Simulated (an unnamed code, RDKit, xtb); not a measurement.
**C4H8F2Si: which of the isomers drawn lies lowest?**

Which of a sample of isomers of C4H8F2Si is the most stable in the gas at 298.15 K, and what are its properties? The sample is small against all isomers, and the most stable one of this formula need not be in it.

The funnel: GFN2-xTB relaxations, single points with a density functional, relaxations at PBE0-D3(BJ)/def2-SVP, harmonic vibrations (at GFN2-xTB), and a last energy at a higher level. All values are calculated.

## (1) Possible bonding patterns

Isomers were taken from a list of plausible structures; this is a sample, not all of them. That gives 14 candidates.

```tsv
label	SMILES	spin
c190	F[C@@H]1CCC[Si@H]1F	singlet
c330	F[C@@H]1C[SiH2][C@@H](F)C1	singlet
c369	F[C@@H]1CC[SiH2][C@H]1F	singlet
c397	C[Si@@H]1C[C@@H](F)[C@H]1F	singlet
c451	C=C[C@H]([SiH3])C(F)F	singlet
c458	C=C([SiH3])CC(F)F	singlet
c529	C[SiH2]/C=C(\F)CF	singlet
c661	FC[C@@H]1C[SiH2][C@H]1F	singlet
c821	FC[C@H]1C[Si@@H](F)C1	singlet
c855	C[C@]1(C(F)F)C[SiH2]1	singlet
c895	C=C(C)C[SiH](F)F	singlet
c948	FC1(F)CC[SiH2]C1	singlet
c985	FC(F)C[C@@H]1C[SiH2]1	singlet
c988	F[C@@H]1C[SiH2][C@H](F)C1	singlet
```

Candidates are built by distance geometry, with a force field where one applies, in up to four conformers (letters a to d).

## (2) Search with GFN2-xTB

All 35 starts are relaxed the same way. One of them, c330a (taken from a list of plausible isomers, embedded by distance geometry and MMFF94), in full:

Contents of start.xyz:

```xyz
15
c330a
C      0.119037     0.071679     1.416534
C      0.214824     1.500226     0.940596
C      0.143905    -0.433876    -1.088863
C     -0.602620    -0.767604     0.280076
F     -0.594823    -0.052370     2.470028
F      1.332407    -1.071553    -1.079197
Si     0.511901     1.445179    -0.944720
H      1.063297    -0.364474     1.585953
H      1.036313     2.027755     1.486406
H     -0.755812     2.042135     1.156042
H     -0.486467     2.286460    -1.608452
H      1.913476     1.814109    -1.259409
H     -0.486184    -0.685450    -1.924702
H     -0.588201    -1.805092     0.505721
H     -1.673566    -0.501612     0.260629
```

The run is started by

```sh
$ xtb start.xyz --gfn 2 --opt
```

What it wrote (excerpt; [...] marks lines left out):

```text
* xtb version 6.7.1
[...]
          :  # basis functions                  42          :
[...]
          :  # electrons                        42          :
[...]
          :  Hamiltonian                  GFN2-xTB          :
[...]
          :  net charge                          0          :
          :  unpaired electrons                  0          :
[...]
   *** convergence criteria satisfied after 12 iterations ***
[...]
   *** GEOMETRY OPTIMIZATION CONVERGED AFTER 8 ITERATIONS ***
[...]
   *** convergence criteria satisfied after 3 iterations ***
[...]
         ::                     SUMMARY                     ::
         :::::::::::::::::::::::::::::::::::::::::::::::::::::
         :: total energy             -23.838587630796 Eh    ::
         :: gradient norm              0.000802583106 Eh/a0 ::
         :: HOMO-LUMO gap              5.200540576943 eV    ::
         ::.................................................::
         :: SCC energy               -24.033761674777 Eh    ::
         :: -> isotropic ES            0.046100910191 Eh    ::
         :: -> anisotropic ES         -0.000035019125 Eh    ::
         :: -> anisotropic XC         -0.003822368330 Eh    ::
         :: -> dispersion             -0.009941353112 Eh    ::
         :: repulsion energy           0.195174043981 Eh    ::
         :: add. restraining           0.000000000000 Eh    ::
         :: total charge              -0.000000000000 e     ::
         :::::::::::::::::::::::::::::::::::::::::::::::::::::
[...]
        21        2.0000           -0.4082336             -11.1086 (HOMO)
        22                         -0.2171173              -5.9081 (LUMO)
[...]
     #   Z          covCN         q      C6AA      α(0)
     1   6          3.720     0.143    18.382     6.124
     2   6          3.704    -0.177    24.119     7.021
     3   6          3.558     0.025    21.051     6.694
     4   6          3.852    -0.076    21.904     6.657
     5   9          0.784    -0.265    11.934     4.081
     6   9          0.792    -0.280    12.089     4.107
     7  14          3.693     0.471    97.934    18.956
     8   1          0.924     0.041     2.437     2.441
     9   1          0.925     0.043     2.406     2.425
    10   1          0.924     0.054     2.270     2.356
    11   1          0.918    -0.065     4.490     3.314
    12   1          0.919    -0.047     4.027     3.139
    13   1          0.924     0.030     2.585     2.514
    14   1          0.924     0.058     2.228     2.334
[...]
     #   Z sym  total        # sym  WBO       # sym  WBO       # sym  WBO
 ---------------------------------------------------------------------------
     1   6      3.900 --     2      1.010     4      0.999     8      0.968
                             5      0.919
     2   6      3.980 --     1      1.010     9      0.981    10      0.973
                             7      0.894
     3   6      3.855 --     4      1.019    13      0.980     6      0.927
                             7      0.824
     4   6      3.995 --     3      1.019     1      0.999    15      0.976
                            14      0.971
     5   9      0.996 --     1      0.919
     6   9      0.987 --     3      0.927
     7  14      3.523 --     2      0.894    12      0.891    11      0.886
                             3      0.824
     8   1      0.998 --     1      0.968
[...]
molecular dipole:
                 x           y           z       tot (Debye)
 q only:       -0.129       1.168      -0.881
   full:       -0.247       0.834      -0.663       2.780
molecular quadrupole (traceless):
[...]
          | TOTAL ENERGY              -23.838587630796 Eh   |
          | GRADIENT NORM               0.000802583106 Eh/α |
          | HOMO-LUMO GAP               5.200540576943 eV   |
           -------------------------------------------------
[...]
```

## (3) Distinct minima at GFN2-xTB

35 of the 35 relaxations converged. 35 distinct structures remain, the lowest 22 here:

```tsv
label	start	SMILES after	spin	energy (kcal/mol)
c895a	drawn	C=C(C)C[SiH](F)F	singlet	0.0
c895b	drawn	C=C(C)C[SiH](F)F	singlet	0.3
c895c	drawn	C=C(C)C[SiH](F)F	singlet	0.6
c190a	drawn	F[C@@H]1CCC[Si@H]1F	singlet	26.7
c190b	drawn	F[C@@H]1CCC[Si@H]1F	singlet	27.1
c821a	drawn	FC[C@H]1C[Si@@H](F)C1	singlet	40.0
c821c	drawn	FC[C@H]1C[Si@@H](F)C1	singlet	40.1
c821b	drawn	FC[C@H]1C[Si@@H](F)C1	singlet	40.3
c948a	drawn	FC1(F)CC[SiH2]C1	singlet	56.5
c330a	drawn	F[C@@H]1C[SiH2][C@@H](F)C1	singlet	63.8
c988a	drawn	F[C@@H]1C[SiH2][C@H](F)C1	singlet	65.5
c369a	drawn	F[C@@H]1CC[SiH2][C@H]1F	singlet	65.5
c661a	drawn	FC[C@@H]1C[SiH2][C@H]1F	singlet	79.1
c661c	drawn	FC[C@@H]1C[SiH2][C@H]1F	singlet	79.3
c661b	drawn	FC[C@@H]1C[SiH2][C@H]1F	singlet	79.8
c451a	drawn	C=C[C@H]([SiH3])C(F)F	singlet	81.2
c451d	drawn	C=C[C@H]([SiH3])C(F)F	singlet	81.5
c451c	drawn	C=C[C@H]([SiH3])C(F)F	singlet	81.5
c451b	drawn	C=C[C@H]([SiH3])C(F)F	singlet	82.2
c458a	drawn	C=C([SiH3])CC(F)F	singlet	82.5
c458c	drawn	C=C([SiH3])CC(F)F	singlet	82.8
c458b	drawn	C=C([SiH3])CC(F)F	singlet	83.0
```

## (4) Screening with a density functional

A choice of the minima (the low ones first, few conformers of a pattern, up to a cap) and the lowest that fell apart get a single point at r2SCAN-D4/def2-SVP on the tight-binding geometry, and one at HF/STO-3G for comparison. The lowest singlets are also tried as triplets at the same geometry (label ending in t). The first, c895a:

Contents of input.yaml:

```yaml
crystal:
  periodic: [false, false, false]
  atoms:
    - {symbol: C, position_ang: [-2.364331, 1.130771, 0.912870]}
    - {symbol: C, position_ang: [-1.514715, 0.468459, 1.681308]}
    - {symbol: C, position_ang: [-1.493328, 0.609450, 3.171545]}
    - {symbol: C, position_ang: [-0.485408, -0.466659, 1.109928]}
    - {symbol: F, position_ang: [2.232530, -0.737006, 0.293798]}
    - {symbol: F, position_ang: [1.890997, 0.473413, 2.431706]}
    - {symbol: Si, position_ang: [1.234986, 0.312245, 0.978986]}
    - {symbol: H, position_ang: [-3.093394, 1.807706, 1.323630]}
    - {symbol: H, position_ang: [-2.369323, 1.019304, -0.158350]}
    - {symbol: H, position_ang: [-1.736083, -0.342794, 3.643205]}
    - {symbol: H, position_ang: [-2.211427, 1.353880, 3.504835]}
    - {symbol: H, position_ang: [-0.499879, 0.900455, 3.509085]}
    - {symbol: H, position_ang: [-0.803122, -0.796166, 0.119478]}
    - {symbol: H, position_ang: [-0.420245, -1.357933, 1.740926]}
    - {symbol: H, position_ang: [1.372834, 1.577936, 0.302104]}
basis:
  gaussian:
    orbitals: def2-SVP
hamiltonian:
  xc: r2scan
  dispersion: d4
scf:
  lower_state_search: "off"
```

The run is started by

```sh
$ dft run input.yaml --threads 4 --pin off --max-ram 7830MiB --events-out events.jsonl --progress --plain --runs-dir runs
```

What it wrote (excerpt; [...] marks lines left out):

```text
Warning: RAYON_NUM_THREADS=4 ignored (pool sized by the plan → 4); use --threads N
Functional definition: r2SCAN
  name "r2SCAN"
[...]
1588 factors; their error is unknown
[...]
mean field -17577.34677166 eV, -645.9555795049 hartree, gradient 7.1e-6 eV, S^2 0.000000; 0 other end points of the search recorded, 0 dependent functions left out
reference -17577.34678255 eV, -645.9555799052 hartree; 32, 32 occupied and 110, 110 virtual orbitals, 1588 factors
Total energy: -17577.43875855 eV, -645.9589599610 hartree
Checks for a lower state left out: stability, starts, cluster_reference, orbital_swaps, neighbouring_geometries, increment
```

Run time: 2.1 s. Hardware: 4 threads of Arm Neoverse V1, shared host; peak memory 0.19 GiB.

Relative energies in kcal/mol, each column from its lowest structure that stays in one piece:

```tsv
label	SMILES	spin	GFN2-xTB	HF/STO-3G	r2SCAN-D4/def2-SVP
c895a	C=C(C)C[SiH](F)F	singlet	0.0	25.3	0.0
c895b	C=C(C)C[SiH](F)F	singlet	0.3	25.9	0.9
c190a	F[C@@H]1CCC[Si@H]1F	singlet	26.7	0.3	31.4
c190b	F[C@@H]1CCC[Si@H]1F	singlet	27.1	0.0	32.8
c895at	C=C(C)C[SiH](F)F	triplet	–	–	95.1
c190at	F[C@@H]1CCC[Si@H]1F	triplet	–	–	171.0
```

## (5) Relaxing the best candidates

3 candidates are relaxed at PBE0-D3(BJ)/def2-SVP (chosen among the lowest in one piece, one conformer a pattern, with other spins of them). The first, c895a:

Contents of input.yaml:

```yaml
crystal:
  periodic: [false, false, false]
  atoms:
    - symbol: C
      position_ang: [-2.364331, 1.130771, 0.912870]
    - symbol: C
      position_ang: [-1.514715, 0.468459, 1.681308]
    - symbol: C
      position_ang: [-1.493328, 0.609450, 3.171545]
    - symbol: C
      position_ang: [-0.485408, -0.466659, 1.109928]
    - symbol: F
      position_ang: [2.232530, -0.737006, 0.293798]
    - symbol: F
      position_ang: [1.890997, 0.473413, 2.431706]
    - symbol: Si
      position_ang: [1.234986, 0.312245, 0.978986]
    - symbol: H
      position_ang: [-3.093394, 1.807706, 1.323630]
    - symbol: H
      position_ang: [-2.369323, 1.019304, -0.158350]
    - symbol: H
      position_ang: [-1.736083, -0.342794, 3.643205]
    - symbol: H
      position_ang: [-2.211427, 1.353880, 3.504835]
    - symbol: H
      position_ang: [-0.499879, 0.900455, 3.509085]
    - symbol: H
      position_ang: [-0.803122, -0.796166, 0.119478]
    - symbol: H
      position_ang: [-0.420245, -1.357933, 1.740926]
    - symbol: H
      position_ang: [1.372834, 1.577936, 0.302104]
basis:
  gaussian: {orbitals: def2-SVP}
hamiltonian: {xc: pbe0, dispersion: d3bj}
scf: {lower_state_search: "off"}
relax: {f_tol: 0.006}
```

The run is started by

```sh
$ dft run input.yaml --threads 4 --pin off --max-ram 7830MiB --events-out events.jsonl --progress --plain --runs-dir runs
```

What it wrote (excerpt; [...] marks lines left out):

```text
Warning: RAYON_NUM_THREADS=4 ignored (pool sized by the plan → 4); use --threads N
[...]
Functional definition: PBE0
  name "PBE0"
[...]
1549 factors; integrals over basis functions are off by at most 4.1e-4 eV
[...]
mean field -17569.34077236 eV, -645.6613644575 hartree, gradient 6.5e-6 eV, S^2 0.000000; 0 other end points of the search recorded, 0 dependent functions left out
[...]
reference -17569.34080109 eV, -645.6613655132 hartree; 32, 32 occupied and 110, 110 virtual orbitals, 1549 factors
relax step   1: F+E_penalty+E_count = -17569.65030718 eV  Δ(F+E_penalty+E_count) = +0.000e0 eV  max|allowed force component| = 9.446e-1 eV/Å  Δτ_max = 0.0000 Å  (16 SCF iters, accepted)
[...]
relax step   4: F+E_penalty+E_count = -17569.77110048 eV  Δ(F+E_penalty+E_count) = -2.230e-4 eV  max|allowed force component| = 1.415e-1 eV/Å  Δτ_max = 0.0405 Å  (20 SCF iters, accepted)
[...]
Atom 6 at     1.168368     0.307758     0.936226 Å, force     0.000114    -0.002541     0.001299 eV/Å
Atom 7 at    -2.934229     1.953536     1.361996 Å, force    -0.000091    -0.001475    -0.000471 eV/Å
Atom 8 at    -2.209652     1.157360    -0.162818 Å, force    -0.001095    -0.000849    -0.000743 eV/Å
Atom 9 at    -1.813314    -0.443276     3.634036 Å, force     0.000090     0.000533     0.000258 eV/Å
Atom 10 at    -2.205385     1.296406     3.556832 Å, force     0.000633    -0.000396    -0.000375 eV/Å
Atom 11 at    -0.504965     0.747490     3.600324 Å, force     0.000148    -0.000269    -0.000702 eV/Å
Atom 12 at    -0.791983    -0.857390     0.115526 Å, force     0.000445    -0.001533     0.001120 eV/Å
Atom 13 at    -0.367550    -1.420570     1.746693 Å, force     0.000243     0.000336    -0.000098 eV/Å
Atom 14 at     1.173606     1.441085    -0.015003 Å, force     0.000136     0.002832    -0.001796 eV/Å
Dipole moment:    -0.370565    -0.027895    -0.069587 e Å
Checks for a lower state left out: stability, starts, cluster_reference, orbital_swaps, neighbouring_geometries, increment
```

Wall time 35 s (4 threads of Arm Neoverse V1, shared host); peak memory 0.37 GiB.

Energy change by step (eV): 0.0000, -0.1047, -0.1206, -0.1208, -0.1249, -0.1198, -0.1290, -0.1296, -0.1303, -0.1300, -0.1306, -0.1306, -0.1308, -0.1308, -0.1308.

After the run. Bond lengths: C1–C2 1.340 Å, C2–C3 1.499 Å, C2–C4 1.507 Å, C4–Si7 1.858 Å, F5–Si7 1.617 Å, F6–Si7 1.620 Å, C1–H8 1.093 Å, C1–H9 1.094 Å, C3–H10 1.103 Å, C3–H11 1.098 Å, C3–H12 1.102 Å, C4–H13 1.103 Å, C4–H14 1.103 Å, Si7–H15 1.480 Å. Some angles: C1–C2–C3 122.5°, C1–C2–C4 121.6°, C3–C2–C4 115.8°, C2–C4–Si7 109.8°, C4–Si7–F5 110.1°, C4–Si7–F6 109.5°, F5–Si7–F6 106.3°, C2–C1–H8 121.2°, C2–C1–H9 121.6°, C2–C3–H10 110.5°.

## (6) After refinement

```tsv
label	spin	r2SCAN-D4/def2-SVP (kcal/mol)	PBE0-D3(BJ)/def2-SVP, relaxed (kcal/mol)	time
c895a	singlet	0.0	0.0	35 s
c190a	singlet	31.4	28.5	24 s
c895at	triplet	95.1	60.4	94 s
```

c895a: Bond lengths: C1–C2 1.340 Å, C2–C3 1.499 Å, C2–C4 1.507 Å, C4–Si7 1.858 Å, F5–Si7 1.617 Å, F6–Si7 1.620 Å, C1–H8 1.093 Å, C1–H9 1.094 Å, C3–H10 1.103 Å, C3–H11 1.098 Å, C3–H12 1.102 Å, C4–H13 1.103 Å, C4–H14 1.103 Å, Si7–H15 1.480 Å. Some angles: C1–C2–C3 122.5°, C1–C2–C4 121.6°, C3–C2–C4 115.8°, C2–C4–Si7 109.8°, C4–Si7–F5 110.1°, C4–Si7–F6 109.5°, F5–Si7–F6 106.3°, C2–C1–H8 121.2°, C2–C1–H9 121.6°, C2–C3–H10 110.5°.

c190a: Bond lengths: C1–C2 1.520 Å, C2–C3 1.534 Å, C3–C4 1.542 Å, C1–F5 1.397 Å, C1–Si7 1.906 Å, C4–Si7 1.881 Å, F6–Si7 1.633 Å, C1–H8 1.102 Å, C2–H9 1.105 Å, C2–H10 1.102 Å, C3–H11 1.101 Å, C3–H12 1.102 Å, C4–H13 1.104 Å, C4–H14 1.100 Å, Si7–H15 1.486 Å. Some angles: C1–C2–C3 108.4°, C2–C1–F5 108.8°, C2–C1–Si7 102.2°, F5–C1–Si7 106.3°, C2–C3–C4 109.1°, C3–C4–Si7 104.2°, C1–Si7–C4 95.4°, C1–Si7–F6 110.8°, C4–Si7–F6 110.5°, C1–C2–H9 108.1°.

c895at: Bond lengths: C1–C2 1.458 Å, C2–C3 1.495 Å, C2–C4 1.500 Å, C4–Si7 1.860 Å, F5–Si7 1.619 Å, F6–Si7 1.620 Å, C1–H8 1.098 Å, C1–H9 1.099 Å, C3–H10 1.109 Å, C3–H11 1.100 Å, C3–H12 1.102 Å, C4–H13 1.103 Å, C4–H14 1.105 Å, Si7–H15 1.480 Å. Some angles: C1–C2–C3 121.1°, C1–C2–C4 120.0°, C3–C2–C4 118.6°, C2–C4–Si7 106.9°, C4–Si7–F5 111.9°, C4–Si7–F6 108.3°, F5–Si7–F6 106.0°, C2–C1–H8 122.2°, C2–C1–H9 121.4°, C2–C3–H10 111.4°.

## (7) Are they minima? Harmonic frequencies

The lowest few in one piece go on as finalists. In this search the thermal terms come from GFN2-xTB at its own nearest minimum. The first, c895a:

Contents of start.xyz:

```xyz
15
c895a
C     -2.243302     1.226112     0.928352
C     -1.479054     0.447421     1.705487
C     -1.508343     0.525100     3.202436
C     -0.484673    -0.520863     1.119560
F      2.279428    -0.765597     0.457638
F      1.661142     0.858489     2.377770
Si     1.168368     0.307758     0.936226
H     -2.934229     1.953536     1.361996
H     -2.209652     1.157360    -0.162818
H     -1.813314    -0.443276     3.634036
H     -2.205385     1.296406     3.556832
H     -0.504965     0.747490     3.600324
H     -0.791983    -0.857390     0.115526
H     -0.367550    -1.420570     1.746693
H      1.173606     1.441085    -0.015003
```

The run is started by

```sh
$ xtb start.xyz --gfn 2 --ohess tight
```

What it wrote (excerpt; [...] marks lines left out):

```text
* xtb version 6.7.1
[...]
          :  # basis functions                  42          :
[...]
          :  # electrons                        42          :
[...]
          :  Hamiltonian                  GFN2-xTB          :
[...]
          :  net charge                          0          :
          :  unpaired electrons                  0          :
[...]
   *** convergence criteria satisfied after 12 iterations ***
[...]
   *** GEOMETRY OPTIMIZATION CONVERGED AFTER 22 ITERATIONS ***
[...]
   *** convergence criteria satisfied after 3 iterations ***
[...]
         ::                     SUMMARY                     ::
         :::::::::::::::::::::::::::::::::::::::::::::::::::::
         :: total energy             -23.940318435393 Eh    ::
         :: gradient norm              0.000101961327 Eh/a0 ::
         :: HOMO-LUMO gap              5.032028733727 eV    ::
         ::.................................................::
         :: SCC energy               -24.194333692310 Eh    ::
         :: -> isotropic ES            0.042806667651 Eh    ::
         :: -> anisotropic ES          0.001849106737 Eh    ::
         :: -> anisotropic XC          0.006561123767 Eh    ::
         :: -> dispersion             -0.009921113015 Eh    ::
         :: repulsion energy           0.254015256918 Eh    ::
         :: add. restraining           0.000000000000 Eh    ::
         :: total charge              -0.000000000000 e     ::
         :::::::::::::::::::::::::::::::::::::::::::::::::::::
[...]
        21        2.0000           -0.3889826             -10.5848 (HOMO)
        22                         -0.2040588              -5.5527 (LUMO)
[...]
molecular dipole:
                 x           y           z       tot (Debye)
 q only:       -0.518       0.215      -0.186
   full:       -0.760       0.155      -0.192       2.030
molecular quadrupole (traceless):
[...]
          | TOTAL ENERGY              -23.940318435428 Eh   |
          | TOTAL ENTHALPY            -23.819345666408 Eh   |
          | TOTAL FREE ENERGY         -23.864202475106 Eh   |
          | GRADIENT NORM               0.000102122823 Eh/α |
[...]
```

## (8) Thermal terms of the finalists

As xtb prints them, at 298.15 K, with its own treatment of low modes:

```tsv
label	SMILES	spin	lowest mode (cm⁻¹)	zero-point (kcal/mol)	G − E (kcal/mol)
c895a	C=C(C)C[SiH](F)F	singlet	25	69.5	47.8
c190a	F[C@@H]1CCC[Si@H]1F	singlet	75	71.3	51.1
c895at	C=C(C)C[SiH](F)F	triplet	33	66.0	43.5
```

## (9) Energies at the top level

Each finalist gets a single point at CCSD(T)/def2-SVP + MP2/def2-TZVPP - MP2/def2-SVP.

c895a, CCSD(T)/def2-SVP:

Contents of input.yaml:

```yaml
crystal:
  periodic: [false, false, false]
  atoms:
    - symbol: C
      position_ang: [-2.243302, 1.226112, 0.928352]
    - symbol: C
      position_ang: [-1.479054, 0.447421, 1.705487]
    - symbol: C
      position_ang: [-1.508343, 0.525100, 3.202436]
    - symbol: C
      position_ang: [-0.484673, -0.520863, 1.119560]
    - symbol: F
      position_ang: [2.279428, -0.765597, 0.457638]
    - symbol: F
      position_ang: [1.661142, 0.858489, 2.377770]
    - symbol: Si
      position_ang: [1.168368, 0.307758, 0.936226]
    - symbol: H
      position_ang: [-2.934229, 1.953536, 1.361996]
    - symbol: H
      position_ang: [-2.209652, 1.157360, -0.162818]
    - symbol: H
      position_ang: [-1.813314, -0.443276, 3.634036]
    - symbol: H
      position_ang: [-2.205385, 1.296406, 3.556832]
    - symbol: H
      position_ang: [-0.504965, 0.747490, 3.600324]
    - symbol: H
      position_ang: [-0.791983, -0.857390, 0.115526]
    - symbol: H
      position_ang: [-0.367550, -1.420570, 1.746693]
    - symbol: H
      position_ang: [1.173606, 1.441085, -0.015003]
basis:
  gaussian:
    orbitals: def2-SVP
correlation:
  method: ccsd_t
  frozen_orbitals: {C: 1, H: 0, F: 1, Si: 5}
```

The run is started by

```sh
$ dft run input.yaml --threads 4 --pin off --max-ram 7830MiB --events-out events.jsonl --progress --plain --runs-dir runs
```

What it wrote (excerpt; [...] marks lines left out):

```text
Warning: RAYON_NUM_THREADS=4 ignored (pool sized by the plan → 4); use --threads N
Functional definition: HF
  name "HF"
[...]
1420 factors; integrals over basis functions are off by at most 1.2e-3 eV
[...]
mean field -17515.79639289 eV, -643.6936448056 hartree, gradient 1.5e-6 eV, S^2 0.000000; 0 other end points of the search recorded, 0 dependent functions left out
11 core orbitals not correlated: weight in the atoms' cores, before any rotation towards them, 1.000 or more for the frozen orbitals, at most 0.000 for the correlated occupied ones
reference -17515.79639289 eV, -643.6936448056 hartree; 21, 21 occupied and 110, 110 virtual orbitals, 1420 factors
second order -27.68713001 eV of doubles, -0.00000000 eV of singles
cycle   1  -28.46633126 eV  change   -7.8e-1 eV  update   1.2e-1
[...]
cycle   9  -29.30330561 eV  change   -1.1e-5 eV  update   2.2e-5
perturbative correction -0.78029056 eV, -0.0286751491 hartree
Total energy: -17545.87998906 eV, -644.7991965732 hartree
```

Run time: 33 s. Hardware: 4 threads of Arm Neoverse V1, shared host; peak memory 1.2 GiB.

(Continued in part 2 of 2.)
